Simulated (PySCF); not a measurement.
# C₄H₉NO₂Si: runs on many settings

Aim: see how C₄H₉NO₂Si (`CO[Si@@H](C)OCC#N`) answers to the choice of functional, basis, grid and SCF options.

Programs: PySCF 2.14.0, with density-fitted response routines of our own. Each step states its level of theory. These are calculated values for one molecule in the gas phase, unless marked as measured. Atoms are numbered from 0 throughout.

## 1. Starting geometry

17 atoms, charge 0, multiplicity 1; geometry from: GFN2-xTB.

Bonds of the start (Å): C0–O1 1.40, O1–Si2 1.63, Si2–C3 1.89, Si2–O4 1.62, O4–C5 1.40, C5–C6 1.45, C6–N7 1.14, C0–H8 1.09, C0–H9 1.09, C0–H10 1.09, Si2–H11 1.47, C3–H12 1.08, C3–H13 1.09, C3–H14 1.09, C5–H15 1.10, C5–H16 1.10.

## 2. Shielding tensors: PBE0/pcSseg-1

The job: settings as JSON, then the geometry in Å.

```
{"job": {"kind": "nmr", "xc": "PBE0", "basis": "pcSseg-1", "pop": false}, "charge": 0, "multiplicity": 1}
C     -2.419275    -0.861318     0.220446
O     -1.026536    -0.749720     0.170045
Si    -0.131634     0.359829    -0.621046
C     -0.552922     2.146456    -0.176745
O      1.386738     0.141244    -0.093917
C      2.048015    -1.077543     0.081561
C      3.265402    -0.878462     0.841620
N      4.223144    -0.717174     1.442966
H     -2.665332    -1.683563     0.892791
H     -2.827015    -1.069891    -0.770892
H     -2.867934     0.060354     0.596247
H     -0.223670     0.094737    -2.062823
H      0.193453     2.839281    -0.547139
H     -0.623888     2.283744     0.899037
H     -1.507476     2.428077    -0.610780
H      1.409262    -1.789495     0.620973
H      2.312671    -1.514525    -0.892253
```

With the program's defaults for keys left out, this is: GIAO PBE0/pcSseg-1 NMR shielding, non-relativistic, gas phase.

The run is started by

```bash
$ OMP_NUM_THREADS=1 python probes_run.py task.json out
```

The driver reads the jobs from task.json and runs them one after another.

Log:

```text
coarse grid: 14784 points
cycle   1  E = -651.7522790836  dE =  1.062e+00  |g| = 9.648e-01  |ddm| = 3.678e+00
cycle   2  E = -651.4548874445  dE =  2.974e-01  |g| = 1.569e+00  |ddm| = 1.951e+00
cycle   3  E = -651.9159472872  dE = -4.611e-01  |g| = 2.444e-01  |ddm| = 1.323e+00
cycle   4  E = -651.9265693555  dE = -1.062e-02  |g| = 1.027e-01  |ddm| = 2.014e-01
cycle   5  E = -651.9286039979  dE = -2.035e-03  |g| = 2.489e-02  |ddm| = 8.235e-02
cycle   6  E = -651.9287396724  dE = -1.357e-04  |g| = 4.492e-03  |ddm| = 2.074e-02
cycle   7  E = -651.9287442491  dE = -4.577e-06  |g| = 1.053e-03  |ddm| = 4.051e-03
final grid: 138520 points
cycle   8  E = -651.9951013366  dE = -2.370e-05  |g| = 1.249e-02  |ddm| = 2.238e-02
cycle   9  E = -651.9950740326  dE =  2.730e-05  |g| = 1.765e-02  |ddm| = 1.788e-02
cycle  10  E = -651.9951300502  dE = -5.602e-05  |g| = 1.626e-03  |ddm| = 1.136e-02
cycle  11  E = -651.9951305895  dE = -5.393e-07  |g| = 4.580e-04  |ddm| = 1.405e-03
cycle  12  E = -651.9951306256  dE = -3.612e-08  |g| = 2.011e-04  |ddm| = 4.098e-04
cycle  13  E = -651.9951306338  dE = -8.241e-09  |g| = 3.359e-05  |ddm| = 1.426e-04
cycle  14  E = -651.9951306341  dE = -2.528e-10  |g| = 7.597e-06  |ddm| = 3.350e-05
converged SCF energy = -651.9951306341

GIAO shielding tensors (ppm)
atom      isotropic    diamagn.    paramagn.     s11        s22        s33       span
  0 C      135.388     241.682    -106.294    108.948    112.037    185.179     76.231
  1 O      315.232     402.619     -87.387    263.217    325.890    356.589     93.372
  2 Si     367.048     883.418    -516.371    325.554    379.094    396.495     70.941
  3 C      188.426     257.457     -69.032    180.598    186.423    198.256     17.658
  4 O      299.678     401.269    -101.590    254.904    301.738    342.393     87.489
  5 C      136.766     240.964    -104.199    114.427    118.963    176.906     62.479
  6 C       65.213     259.010    -193.797    -50.528    -48.243    294.411    344.939
  7 N      -39.645     339.372    -379.017   -209.839   -192.660    283.564    493.403
  8 H       27.720      28.044      -0.324     23.304     25.541     34.316     11.012
  9 H       27.972      28.319      -0.347     23.833     25.455     34.628     10.795
 10 H       28.039      29.342      -1.303     23.277     26.666     34.173     10.896
 11 H       26.693      31.351      -4.659     23.895     24.065     32.119      8.224
 12 H       31.393      31.392       0.001     26.949     29.072     38.159     11.210
 13 H       31.439      33.104      -1.664     27.587     28.825     37.907     10.320
 14 H       31.781      31.199       0.582     27.414     29.378     38.553     11.139
 15 H       26.948      28.614      -1.666     20.992     28.629     31.222     10.230
 16 H       27.278      25.879       1.399     22.262     26.874     32.697     10.435
```

Wall time 38 s (1 thread of Arm Neoverse N1, shared host); peak memory 0.92 GiB.

The references, computed at this level on geometries of the same kind, shield at (ppm): ¹H TMS 31.72, ¹³C TMS 186.9, ²⁹Si TMS 349.2, ¹⁵N NH3 267.7, ¹⁷O H2O 336.1. Their shielding less the atom's gives the shift. The references are single molecules in the gas phase, so shifts against H2O, NH3, PH3, H3PO4 or CFCl3 are not on the usual liquid scales and can be off by tens of ppm. Atoms listed in one row are averaged.

```
        atoms                                         environment  σ (ppm)  δ (ppm)  δ scaled to CDCl3
           C6                                      nitrile carbon     65.2    121.7              116.9
           C0                           methyl carbon bonded to O    135.4     51.5               48.4
           C5                 sp3 CH2 bonded to O, α to a nitrile    136.8     50.2               47.0
           C3                          methyl carbon bonded to Si    188.4     -1.5               -3.4
          H11              hydrogen on a silicon bonded to C, 2 O    26.69     5.02                  –
          H15  hydrogen on an sp3 CH2 bonded to O, α to a nitrile    26.95     4.77               4.60
          H16  hydrogen on an sp3 CH2 bonded to O, α to a nitrile    27.28     4.44               4.29
  H8, H9, H10             hydrogen on a methyl carbon bonded to O    27.91     3.81               3.69
H12, H13, H14            hydrogen on a methyl carbon bonded to Si    31.54     0.18               0.27
           O4                              oxygen bonded to C, Si    299.7     36.4                  –
           O1                              oxygen bonded to C, Si    315.2     20.8                  –
          Si2                         silicon bonded to C, 2 O, H    367.0    -17.9                  –
           N7                                    nitrile nitrogen    -39.6    307.4                  –
```

The scaled column applies a straight-line fit of computed shieldings to shifts measured in CDCl3 (root-mean-square error 0.16 ppm for H, 1.9 ppm for C).

## 3. Spin-spin couplings: PBE0/6-31++G**

Settings changed since step 2:

```diff
@@ -1,2 +1,2 @@
-{"job": {"kind": "nmr", "xc": "PBE0", "basis": "pcSseg-1", "pop": false}, "charge": 0, "multiplicity": 1}
+{"job": {"kind": "j", "xc": "PBE0", "basis": "6-31++G**", "scf": {"guess": "random", "damp": 2.0, "max_cycle": 84}}, "charge": 0, "multiplicity": 1}
 C     -2.419275    -0.861318     0.220446
```

With the program's defaults for keys left out, this is: PBE0/6-31++G** indirect spin-spin coupling, non-relativistic, gas phase.

Log:

```text
damping 2.00 in the first 6 cycles
start from random orthonormal orbitals
final grid: 138520 points
cycle   1  E = -572.8911266064  dE = -4.125e+02  |g| = 9.465e+00  |ddm| = 2.095e+04
cycle   2  E = -477.1504530485  dE =  9.574e+01  |g| = 9.656e+00  |ddm| = 9.069e+01
cycle   3  E = -421.1234072213  dE =  5.603e+01  |g| = 8.641e+00  |ddm| = 1.147e+02
cycle   4  E = -332.6662187388  dE =  8.846e+01  |g| = 7.987e+00  |ddm| = 4.844e+01
cycle   5  E = -273.8026830735  dE =  5.886e+01  |g| = 7.296e+00  |ddm| = 3.036e+01
cycle   6  E = -224.4066140645  dE =  4.940e+01  |g| = 1.723e+01  |ddm| = 2.994e+02
cycle   7  E = -378.4531710720  dE = -1.540e+02  |g| = 1.376e+01  |ddm| = 2.472e+02
cycle   8  E = -590.1553256476  dE = -2.117e+02  |g| = 8.956e+00  |ddm| = 2.129e+02
cycle   9  E = -593.6196705597  dE = -3.464e+00  |g| = 1.050e+01  |ddm| = 2.186e+02
cycle  10  E = -650.2106221364  dE = -5.659e+01  |g| = 2.724e+00  |ddm| = 1.056e+02
cycle  11  E = -650.3763874478  dE = -1.658e-01  |g| = 2.676e+00  |ddm| = 1.449e+01
cycle  12  E = -651.8258481720  dE = -1.449e+00  |g| = 9.708e-01  |ddm| = 1.193e+01
cycle  13  E = -651.9008886565  dE = -7.504e-02  |g| = 8.033e-01  |ddm| = 2.068e+00
cycle  14  E = -652.0396924763  dE = -1.388e-01  |g| = 1.084e-01  |ddm| = 8.970e-01
cycle  15  E = -652.0416861774  dE = -1.994e-03  |g| = 4.983e-02  |ddm| = 2.516e-01
cycle  16  E = -652.0422901550  dE = -6.040e-04  |g| = 6.948e-03  |ddm| = 7.598e-02
cycle  17  E = -652.0423025371  dE = -1.238e-05  |g| = 1.423e-03  |ddm| = 1.944e-02
cycle  18  E = -652.0423029870  dE = -4.499e-07  |g| = 4.597e-04  |ddm| = 2.802e-03
cycle  19  E = -652.0423030309  dE = -4.395e-08  |g| = 1.682e-04  |ddm| = 1.097e-03
cycle  20  E = -652.0423030362  dE = -5.203e-09  |g| = 5.024e-05  |ddm| = 3.878e-04
cycle  21  E = -652.0423030366  dE = -4.948e-10  |g| = 1.519e-05  |ddm| = 1.057e-04
converged SCF energy = -652.0423030366

Indirect spin-spin couplings (Hz)
  i      j    bonds     total        FC       PSO       DSO        SD
  0 C    1 O    1      4.452     5.972    -1.380    -0.140         -
  0 C    2 Si   2     -0.066    -0.315     0.222     0.041    -0.015
  0 C    3 C    3      0.026     0.025     0.014    -0.012         -
  0 C    4 O    3     -0.152    -0.268     0.062     0.054         -
  0 C    8 H    1    159.781   158.853     0.176     0.753         -
  0 C    9 H    1    151.054   150.011     0.255     0.788         -
  0 C   10 H    1    150.839   149.787     0.248     0.804         -
  0 C   11 H    3     -0.314    -0.227     0.068    -0.154         -
  0 C   12 H    4      0.173     0.311     0.179    -0.318         -
  0 C   14 H    4      0.280     0.259    -0.051     0.073         -
  1 O    2 Si   1     -5.939    -0.771    -5.366     0.080     0.118
  1 O    3 C    2     -1.321    -1.534     0.195     0.017         -
  1 O    5 C    3     -1.018    -1.014     0.018    -0.023         -
  1 O    6 C    4      0.195     0.191    -0.002     0.005         -
  1 O    8 H    2     -7.818    -7.120    -0.741     0.044         -
  1 O    9 H    2     -2.208    -1.496    -0.786     0.074         -
  1 O   10 H    2     -2.010    -1.299    -0.779     0.068         -
  1 O   11 H    2     -8.307    -8.620     0.196     0.117         -
  1 O   12 H    3     -1.232    -1.482     0.001     0.249         -
  1 O   13 H    3     -0.105    -0.158     0.062    -0.009         -
  1 O   14 H    3      0.260     0.203    -0.009     0.066         -
  2 Si   3 C    1    -67.875   -68.796     1.986    -0.117    -0.947
  2 Si   4 O    1     -6.278    -1.357    -5.142     0.083     0.138
  2 Si   5 C    2      0.646     0.439     0.180     0.026     0.001
  2 Si   6 C    3     -5.204    -5.136    -0.060     0.037    -0.045
  2 Si   8 H    3     -9.137    -9.133    -0.258     0.357    -0.103
  2 Si   9 H    3     -0.360    -0.443     0.052     0.048    -0.017
  2 Si  10 H    3     -0.669    -0.771     0.083     0.027    -0.008
  2 Si  11 H    1   -198.033  -198.077     1.063    -0.524    -0.495
  2 Si  12 H    2      5.214     5.273     0.097     0.022    -0.179
  2 Si  13 H    2      8.994     8.829     0.267     0.015    -0.117
  2 Si  14 H    2      3.664     3.727     0.117     0.002    -0.182
  2 Si  15 H    3     -1.530    -1.761     0.215    -0.003     0.019
  2 Si  16 H    3     -0.051    -0.236     0.120     0.064     0.001
  3 C    4 O    2     -7.471    -7.602     0.137    -0.006         -
  3 C    5 C    3      1.860     1.917     0.020    -0.077         -
  3 C    6 C    4     -0.171    -0.163     0.016    -0.024         -
  3 C    8 H    4     -0.214    -0.112     0.167    -0.268         -
  3 C   10 H    4      0.164     0.048    -0.097     0.212         -
  3 C   11 H    2     17.696    18.006    -0.083    -0.226         -
  3 C   12 H    1    137.814   135.727     1.392     0.695         -
  3 C   13 H    1    137.526   135.404     1.407     0.714         -
  3 C   14 H    1    130.145   127.869     1.574     0.702         -
  3 C   15 H    4     -0.353    -0.200     0.114    -0.267         -
  3 C   16 H    4     -0.268    -0.119     0.154    -0.303         -
  4 O    5 C    1      2.412     3.749    -1.167    -0.170         -
  4 O    6 C    2     -5.323    -5.586     0.307    -0.044         -
  4 O    7 N    3      1.039     1.076    -0.041    -0.012     0.016
  4 O    8 H    4      0.175     0.092    -0.069     0.153         -
  4 O   10 H    4      0.163     0.039    -0.039     0.163         -
  4 O   11 H    2     -5.586    -5.895     0.180     0.129         -
  4 O   12 H    3      0.019     0.105    -0.016    -0.071         -
  4 O   13 H    3      0.640     0.641     0.022    -0.023         -
  4 O   14 H    3     -6.728    -6.892    -0.059     0.223         -
  4 O   15 H    2     -2.193    -1.487    -0.720     0.014         -
  4 O   16 H    2     -2.856    -2.173    -0.708     0.025         -
  5 C    6 C    1     91.826    92.868    -1.336     0.294         -
  5 C    7 N    2      2.862     2.691     0.219     0.061    -0.110
  5 C   11 H    3     -0.150    -0.089     0.052    -0.113         -
  5 C   12 H    4     -0.315    -0.197     0.123    -0.241         -
  5 C   13 H    4     -0.312    -0.215     0.111    -0.208         -
  5 C   14 H    4      0.911     1.087     0.179    -0.355         -
  5 C   15 H    1    168.693   167.537     0.065     1.090         -
  5 C   16 H    1    168.539   167.384     0.100     1.055         -
  6 C    7 N    1    -16.566   -11.744     0.586    -0.011    -5.397
  6 C   11 H    4     -0.194    -0.126     0.121    -0.189         -
  6 C   14 H    5     -0.153    -0.077     0.124    -0.200         -
  6 C   15 H    2     -7.547    -7.547    -0.059     0.059         -
  6 C   16 H    2     -7.299    -7.293    -0.045     0.039         -
  7 N   15 H    3     -2.230    -2.074    -0.332     0.188    -0.013
  7 N   16 H    3     -2.170    -2.029    -0.333     0.195    -0.003
  8 H    9 H    2    -13.789   -13.212     1.986    -2.563         -
  8 H   10 H    2    -13.797   -13.230     1.955    -2.522         -
  8 H   11 H    4     -0.755    -0.183     0.863    -1.435         -
  8 H   12 H    5     -0.681    -0.156     0.852    -1.378         -
  8 H   13 H    5     -0.214     0.004     0.433    -0.651         -
  8 H   14 H    5     -0.230     0.077     0.614    -0.921         -
  8 H   16 H    6     -0.204     0.002     0.417    -0.623         -
  9 H   10 H    2    -12.537   -12.083     1.916    -2.370         -
  9 H   11 H    4      0.337     0.037    -0.406     0.706         -
  9 H   12 H    5     -0.480    -0.014     0.631    -1.097         -
  9 H   13 H    5     -0.335    -0.010     0.554    -0.879         -
  9 H   15 H    6     -0.150     0.005     0.295    -0.450         -
  9 H   16 H    6     -0.205    -0.009     0.272    -0.468         -
 10 H   11 H    4     -0.344     0.180     0.440    -0.964         -
 10 H   12 H    5     -0.394    -0.087     0.538    -0.845         -
 10 H   13 H    5      0.375    -0.007    -0.673     1.055         -
 10 H   14 H    5      0.613     0.103    -0.910     1.419         -
 10 H   15 H    6     -0.231     0.006     0.444    -0.681         -
 10 H   16 H    6     -0.423    -0.008     0.664    -1.079         -
 11 H   12 H    3     -1.532    -1.139     0.212    -0.605         -
 11 H   13 H    3      3.804     5.190     0.941    -2.326         -
 11 H   14 H    3     -0.879    -0.693     0.029    -0.215         -
 11 H   15 H    4     -0.371     0.087     0.331    -0.788         -
 11 H   16 H    4      0.671     0.394    -0.372     0.648         -
 12 H   13 H    2    -17.360   -17.179     2.169    -2.350         -
 12 H   14 H    2    -17.348   -17.167     2.240    -2.421         -
 12 H   15 H    5     -0.399     0.093     0.678    -1.170         -
 12 H   16 H    5     -0.309     0.025     0.472    -0.806         -
 13 H   14 H    2    -16.626   -16.453     2.179    -2.352         -
 13 H   15 H    5     -0.194     0.056     0.266    -0.517         -
 13 H   16 H    5     -0.347     0.145     0.734    -1.226         -
 14 H   15 H    5     -0.699    -0.130     0.626    -1.196         -
 14 H   16 H    5     -0.590    -0.048     0.631    -1.173         -
 15 H   16 H    2    -18.283   -18.108     1.615    -1.790         -
```

Run time: 1.8 min. Hardware: 1 thread of Arm Neoverse N1, shared host; peak memory 0.94 GiB.

Despite a poor start guess and a damping factor outside the range 0 to 1, the SCF converged in 21 cycles.

This basis has no tight s functions, so the Fermi-contact terms are rough.

A choice of the couplings up to four bonds, sorted by the number of bonds, with means over like pairs; isotopes 13C, 1H, 15N, 17O, 29Si:

```
   pair  bonds  J (Hz)  Fermi contact (Hz)  dihedral (°)
Si2–H11      1  -198.0              -198.1             –
 C5–H15      1   168.7               167.5             –
 C5–H16      1   168.5               167.4             –
  C0–H8      1   153.9               152.9             –
 C3–H12      1   135.2               133.0             –
  C5–C6      1    91.8                92.9             –
 Si2–C3      1   -67.9               -68.8             –
  C6–N7      1   -16.6               -11.7             –
 Si2–O4      1    -6.3                -1.4             –
H15–H16      2   -18.3               -18.1             –
 C3–H11      2    17.7                18.0             –
H12–H13      2   -17.1               -16.9             –
  H8–H9      2   -13.4               -12.8             –
 O1–H11      2    -8.3                -8.6             –
 C6–H15      2    -7.5                -7.5             –
  C3–O4      2    -7.5                -7.6             –
 C6–H16      2    -7.3                -7.3             –
Si2–H12      2     6.0                 5.9             –
 Si2–C6      3    -5.2                -5.1          -167
 Si2–H8      3    -3.4                -3.4             –
 N7–H15      3    -2.2                -2.1             –
 N7–H16      3    -2.2                -2.0             –
 O4–H12      3    -2.0                -2.0             –
  C3–C5      3     1.9                 1.9           165
Si2–H15      3    -1.5                -1.8           -47
  O4–N7      3     1.0                 1.1             –
  O1–C5      3    -1.0                -1.0            44
```

Means hide unlike values in this fixed geometry: Si2–H12 from 3.7 to 9.0 Hz; Si2–H8 from -9.1 to -0.4 Hz; O4–H12 from -6.7 to 0.6 Hz. They hold only if the pairs exchange fast.

The spin-dipole term was solved for some atoms only; pairs without it lack that part.

The response was solved for the nuclei of C, H, N, Si alone, so couplings that need other nuclei can be missing.

Quadrupole couplings from the field gradients of the same density:

```
atom  isotope  eQq/h (MHz)     η
  O4      17O        -10.0  0.36
  O1      17O       -9.339  0.42
  N7      14N       -3.657  0.20
```

Shifts (PBE0/pcSseg-1, unscaled) and these couplings together give the proton spectrum at 500 MHz below.

¹H NMR δ 5.02 (s, 1H), 4.77 (d, J = 18.3 Hz, 1H), 4.44 (d, J = 18.3 Hz, 1H), 3.81 (s, 3H), 0.18 (s, 3H).

[end of part 1 of 3]
